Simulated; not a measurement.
**CH6BNSi: ladder of methods at one geometry**

Aim: a ladder of methods at one geometry, for CH6BNSi, run from a script.

All numbers are computed with the Python package of the program. The levels of theory stand in the script.

## Step 1: The system

Bond lengths: N1–C2 1.253 Å, C2–B3 1.531 Å, B3–Si4 1.940 Å, N1–H5 1.094 Å, C2–H6 1.078 Å, B3–H7 1.230 Å, Si4–H8 1.483 Å, Si4–H9 1.421 Å, Si4–H10 1.521 Å. Angles: N1–C2–B3 117.7°, N1–C2–H6 122.3°, B3–C2–H6 120.1°, C2–N1–H5 118.6°, C2–B3–Si4 123.5°, C2–B3–H7 121.9°, Si4–B3–H7 114.6°, B3–Si4–H8 107.0°, B3–Si4–H9 115.0°, B3–Si4–H10 108.6°, H8–Si4–H9 110.7°, H8–Si4–H10 106.4°, H9–Si4–H10 108.8°.

The script reads ch6bnsi.xyz:

```xyz
10

N    -0.53440    1.27340   -1.99740
C    -0.67260    0.60990   -0.94350
B     0.59640    0.13780   -0.22970
Si    0.58040   -0.92150    1.39570
H    -1.43090    1.63040   -2.51360
H    -1.64210    0.36050   -0.54290
H     1.71870    0.42560   -0.64140
H    -0.17640   -2.16220    1.09840
H     1.86290   -1.23030    1.92420
H    -0.21880   -0.17490    2.45310
```

## Step 2: Script

Contents of methods.py:

```python
# -*- coding: utf-8 -*-
"""CH6BNSi at several levels of theory."""

from pathlib import Path

import dft as az
import numpy as np


def main():
    geometry = az.Crystal.molecule_from_extxyz("ch6bnsi.xyz")

    calculation = geometry.calculation().basis(gaussian="cc-pVDZ")

    print("functional    E (Ha)        dipole (D)   HOMO (eV)  LUMO (eV)")
    for name in ["lda", "blyp", "revpbe", "b3lyp", "r2scan0", "r2scan"]:
        data = calculation.functional(name).forces().orbitals().run(threads=1, pin="off", runs_dir="runs").report
        lines = Path(data["orbitals_path"]).read_text().splitlines()
        field_of = lambda key: [line.split("=")[1].strip() for line in lines if line.startswith(key)]
        orbitals = [(27.211386 * float(e), s, float(n)) for e, s, n in zip(field_of("Ene="), field_of("Spin="), field_of("Occup="))]
        homo = max(e for e, _, n in orbitals if n > 0.5)
        lumo = min(e for e, _, n in orbitals if n < 0.5)
        dipole = 4.803205 * np.linalg.norm(data["charge_distribution"]["dipole_moment_e_ang"])
        print(f"{name:10s} {data['free_energy_ev'] / 27.211386246:14.6f} {dipole:9.3f} {homo:11.3f} {lumo:10.3f}")


if __name__ == "__main__":
    main()
```

## Step 3: The input behind the calls

The package turns the script's settings into the engine's input (first run):

```yaml
crystal:
  periodic: [false, false, false]
  atoms:
    - { symbol: "N", position_ang: [-0.5344, 1.2734, -1.9974] }
    - { symbol: C, position_ang: [-0.6726, 0.6099, -0.9435] }
    - { symbol: B, position_ang: [0.5964, 0.1378, -0.2297] }
    - { symbol: Si, position_ang: [0.5804, -0.9215, 1.3957] }
    - { symbol: H, position_ang: [-1.4309, 1.6304, -2.5136] }
    - { symbol: H, position_ang: [-1.6421, 0.3605, -0.5429] }
    - { symbol: H, position_ang: [1.7187, 0.4256, -0.6414] }
    - { symbol: H, position_ang: [-0.1764, -2.1622, 1.0984] }
    - { symbol: H, position_ang: [1.8629, -1.2303, 1.9242] }
    - { symbol: H, position_ang: [-0.2188, -0.1749, 2.4531] }
basis:
  gaussian:
    orbitals: cc-pVDZ
hamiltonian:
  xc: lda
output:
  orbitals: {}
  forces: true
```

## Step 4: Running it

Command:

```console
$ python methods.py
```

What it wrote:

```text
functional    E (Ha)        dipole (D)   HOMO (eV)  LUMO (eV)
lda           -408.413471     1.702      -5.727     -3.943
blyp          -410.661187     1.576      -5.592     -3.509
revpbe        -410.633477     1.589      -5.693     -3.645
b3lyp         -410.756042     1.586      -6.982     -2.911
r2scan0       -410.608241     1.615      -7.462     -2.667
r2scan        -410.623029     1.609      -6.051     -3.556
```

It took 22 s on 1 thread of Arm Neoverse V1, shared host; peak memory 0.25 GiB.

## Step 5: Inputs of later runs

The engine's inputs for some of the other runs:

Run 2, against run 1:

```diff
@@ -18 +18 @@
-  xc: lda
+  xc: blyp
```

Run 5, against run 1:

```diff
@@ -18 +18 @@
-  xc: lda
+  xc: r2scan0
```

Run 6, against run 1:

```diff
@@ -18 +18 @@
-  xc: lda
+  xc: r2scan
```

## Step 6: The runs side by side

The 6 runs, in the order started:

| run | functional | energy (eV) | SCF cycles | CPU time (s) |
| --- | --- | --- | --- | --- |
| 1 | lda | -11113.4967 | 18 | 1.6 |
| 2 | blyp | -11174.6602 | 18 | 2.7 |
| 3 | revpbe | -11173.9061 | 16 | 2.5 |
| 4 | b3lyp | -11177.2413 | 16 | 3.4 |
| 5 | r2scan0 | -11173.2194 | 17 | 5.8 |
| 6 | r2scan | -11173.6219 | 18 | 5 |

Totals under unlike functionals or potentials can't be compared directly.

The fields below are those of run 1.

## Step 7: Pictures from the orbitals

Orbitals, density, ELF and potential are computed afterwards from the orbital file.

Frontier orbitals at LDA/cc-pVDZ, with the share of their density that lies nearest to each atom:

| orbital | energy (eV) | lies on |
| --- | --- | --- |
| HOMO-1 | -6.86 | B3 31 %; H7 23 %; Si4 18 % |
| HOMO | -5.73 | N1 58 %; H5, H6 about 11 % each; B3 8 % |
| LUMO | -3.94 | B3 45 %; N1 23 %; C2 10 % |

ELF in a plane through or near 8 of the atoms.

Values, 10 rows by 14 columns:
```
0.00 0.00 0.00 0.00 0.00 0.00 0.00 0.00 0.00 0.00 0.00 0.00 0.00 0.00
0.00 0.00 0.00 0.00 0.00 0.00 0.03 0.12 0.01 0.00 0.00 0.00 0.00 0.00
0.00 0.00 0.00 0.12 0.05 0.01 0.92 1.00 0.65 0.00 0.01 0.00 0.00 0.00
0.00 0.00 0.41 0.99 0.93 0.09 0.85 1.00 0.38 0.56 0.90 0.10 0.00 0.00
0.00 0.00 0.69 1.00 0.99 0.31 0.82 0.85 0.57 0.67 0.81 0.35 0.03 0.00
0.00 0.00 0.09 0.49 0.10 0.71 0.88 0.69 0.48 0.78 0.92 0.99 0.51 0.00
0.00 0.00 0.01 0.10 0.45 0.42 0.09 0.21 1.00 0.70 0.09 0.78 0.08 0.00
0.00 0.00 0.00 0.03 0.10 0.09 0.01 0.16 0.98 0.80 0.00 0.00 0.00 0.00
0.00 0.00 0.00 0.00 0.00 0.00 0.00 0.00 0.07 0.01 0.00 0.00 0.00 0.00
0.00 0.00 0.00 0.00 0.00 0.00 0.00 0.00 0.00 0.00 0.00 0.00 0.00 0.00
```
The map spans 11.8 Å across and 9.0 Å up, centred on the molecule. Atoms in the plane (x, y in Å): N1 (2.4, 0.4), C2 (1.3, -0.2), B3 (0.0, 0.6), Si4 (-1.8, -0.1), H5 (3.3, -0.2), H6 (1.2, -1.3), H7 (0.1, 1.9), H9 (-2.8, 0.9).

On the surface of density 0.002 e/bohr³ the electrostatic potential runs from -1.57 V near N1 to 1.37 V near H5.

## Step 8: Outcome

| quantity | value |
| --- | --- |
| runs compared | 6 |
| HOMO-LUMO gap of the mean field (LDA/cc-pVDZ) | 1.78 eV |

**Reading.** All 6 runs converged, in 16 to 18 cycles. Reading the output:
- The geometry is a force-field or estimated start, not a minimum of this method, and the basis set is short of its limit. A lower total doesn't mark the better method: functionals have no common bound, and MP2 and coupled cluster aren't variational.
- b3lyp holds the VWN-RPA fit, as in Gaussian; the form of ORCA and Turbomole is b3lyp5.
- Levels such as HOMO and LUMO are orbital energies: with these approximate functionals they aren't the ionisation energy and electron affinity, and their gap isn't the fundamental gap.
- For Al to Cl the sets with a tight d function, cc-pV(X+d)Z, are usual.
